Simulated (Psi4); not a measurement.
# HF/def2-SVP (core potential, sweep point 2) run of TeF2 (SMILES F[Te]F)

Aim: the vertical electron affinity of TeF2 at HF/def2-SVP (core potential, sweep point 2), from 2 runs. 

The results are computed with Psi4 1.11.

## (1) The structure to begin with

The species is TeF2 (3 atoms), meant as a singlet with charge 0. SMILES: `F[Te]F`. The shape comes from GFN2-xTB, which is rough for such elements, and wasn't checked as a minimum.

Bond lengths: Te1–F2 1.957 Å, Te1–F3 1.957 Å. Angles: F2–Te1–F3 90.3°.

## (2) The energy at HF/def2-SVP (core potential, sweep point 2)

Input file f2te.in:

```
memory 1600 mb

molecule {
  0 1
  Te     0.004940    -0.008070    -0.919920
  F      1.385420    -0.017500     0.467790
  F     -1.390360     0.025580     0.452120
  symmetry c1
}

set {
  reference rhf
  puream    true
  scf_type  pk
}

energy('hf/def2-SVP')
print_variables()
```

Launch:

```console
$ psi4 f2te.in f2te.out -n 1
```

f2te.out, shortened:

```text
[...]
    !!!  WARNING: ECP capability is in beta. Please check occupations closely.  !!!
[...]
  Running in c1 symmetry.
[...]
  Nuclear repulsion =  132.235719285483270
[...]
  Multiplicity = 1
[...]
  Nalpha       = 21
  Nbeta        = 21
[...]
    Number of basis functions: 54
[...]
   @RHF iter   1:  -465.58574341205110   -3.10604e+00   7.63810e-03 DIIS/ADIIS
[...]
   @RHF iter   8:  -465.66417131345798   -2.23974e-08   5.91551e-07 DIIS
[...]
    Orbital Energies [Eh]
    ---------------------
    Doubly Occupied:
       1A    -26.270982     2A    -26.270926     3A     -7.226220
       4A     -5.201105     5A     -5.196675     6A     -5.178945
       7A     -2.066621     8A     -2.061517     9A     -2.042291
      10A     -2.037816    11A     -2.034548    12A     -1.524974
      13A     -1.506035    14A     -0.847530    15A     -0.651307
      16A     -0.651244    17A     -0.650678    18A     -0.632130
      19A     -0.606654    20A     -0.556880    21A     -0.356640
[...]
  @RHF Final Energy:  -465.66417131345798
   => Energetics <=
    Nuclear Repulsion Energy =            132.2357192854832704
    One-Electron Energy =               -1008.6563452945699737
    Two-Electron Energy =                 410.7564546956287472
    Total Energy =                       -465.6641713134579845
[...]
 Multipole Moments:
 ------------------------------------------------------------------------------------
     Multipole            Electronic (a.u.)      Nuclear  (a.u.)        Total (a.u.)
 ------------------------------------------------------------------------------------
 L = 1.  Multiply by 2.5417464519 to convert [e a0] to [Debye]
 Dipole X            :         -0.1311637            0.1219708           -0.0091929
 Dipole Y            :        -23.8788276           22.1530926           -1.7257351
 Dipole Z            :          0.0000008           -0.0000000            0.0000008
 Magnitude           :                                                    1.7257595
[...]
```

Wall time 2.1 s (1 thread of Intel Xeon Platinum 8488C (Sapphire Rapids), shared host); peak memory 0.2 GiB.

## (3) The doublet anion at the same level

Input file f2te.dat:

```
memory 1600 mb

molecule system {
  -1 2
  Te     0.004940    -0.008070    -0.919920
  F      1.385420    -0.017500     0.467790
  F     -1.390360     0.025580     0.452120
  symmetry c1
}

set reference uhf
set puream true
set scf_type pk
set maxiter 150

e_tot, wfn = energy('scf/def2-SVP', return_wfn=True)
print_variables()
```

Launch:

```console
$ psi4 f2te.dat f2te.out -n 1
```

f2te.out, shortened:

```text
[...]
    !!!  WARNING: ECP capability is in beta. Please check occupations closely.  !!!
[...]
  Running in c1 symmetry.
[...]
  Nuclear repulsion =  132.235719285483270
[...]
  Multiplicity = 2
[...]
  Nalpha       = 22
  Nbeta        = 21
[...]
    Number of basis functions: 54
[...]
   @UHF iter   1:  -465.57322320411731   -3.09352e+00   8.86321e-03 DIIS/ADIIS
[...]
   @UHF iter  10:  -465.67951344126914   -1.89848e-08   5.46226e-07 DIIS
[...]
   @S^2 Observed:                7.594828240E-01
[...]
    Orbital Energies [Eh]
    ---------------------
    Alpha Occupied:
       1A    -26.000851     2A    -26.000766     3A     -6.924408
       4A     -4.896872     5A     -4.895993     6A     -4.879970
       7A     -1.763283     8A     -1.755883     9A     -1.742667
      10A     -1.737965    11A     -1.736525    12A     -1.275826
      13A     -1.257967    14A     -0.597479    15A     -0.432891
      16A     -0.398838    17A     -0.397051    18A     -0.378054
      19A     -0.352086    20A     -0.339320    21A     -0.097194
      22A     -0.039000
    Alpha Virtual:
      23A      0.299443    24A      0.572946    25A      0.688472
[...]
  @UHF Final Energy:  -465.67951344126914
   => Energetics <=
    Nuclear Repulsion Energy =            132.2357192854832704
    One-Electron Energy =               -1020.3526769698773933
    Two-Electron Energy =                 422.4374442431250145
    Total Energy =                       -465.6795134412691368
  UHF NO Occupations:
  HONO-2 :   20  A 1.9990828
  HONO-1 :   21  A 1.9967718
[...]
 Multipole Moments:
 ------------------------------------------------------------------------------------
     Multipole            Electronic (a.u.)      Nuclear  (a.u.)        Total (a.u.)
 ------------------------------------------------------------------------------------
 L = 1.  Multiply by 2.5417464519 to convert [e a0] to [Debye]
 Dipole X            :         -0.1283142            0.1219708           -0.0063434
 Dipole Y            :        -23.3736253           22.1530926           -1.2205327
 Dipole Z            :         -0.0000001           -0.0000000           -0.0000001
 Magnitude           :                                                    1.2205492
[...]
```

Run time: 2.2 s. Hardware: 1 thread of Intel Xeon Platinum 8488C (Sapphire Rapids), shared host; peak memory 0.21 GiB.

## (4) Outcome

At HF/def2-SVP (core potential, sweep point 2):

```
                                         quantity          value
                       singlet TeF2: total energy  -465.66417 Eh
                      singlet TeF2: dipole moment         4.39 D
                        singlet TeF2: HOMO energy       -9.70 eV
                        singlet TeF2: LUMO energy        0.20 eV
                      singlet TeF2: HOMO–LUMO gap        9.91 eV
                      doublet anion: total energy  -465.67951 Eh
doublet anion: HOMO energy (highest over α and β)       -1.06 eV
 doublet anion: LUMO energy (lowest over α and β)        8.15 eV
                              doublet anion: ⟨S²⟩          0.759
vertical electron affinity (to the doublet anion)       0.417 eV
```

What this shows: At fixed nuclei the extra electron is bound by 0.42 eV (9.6 kcal/mol). The basis has no diffuse functions, so the error can be as large as this value.
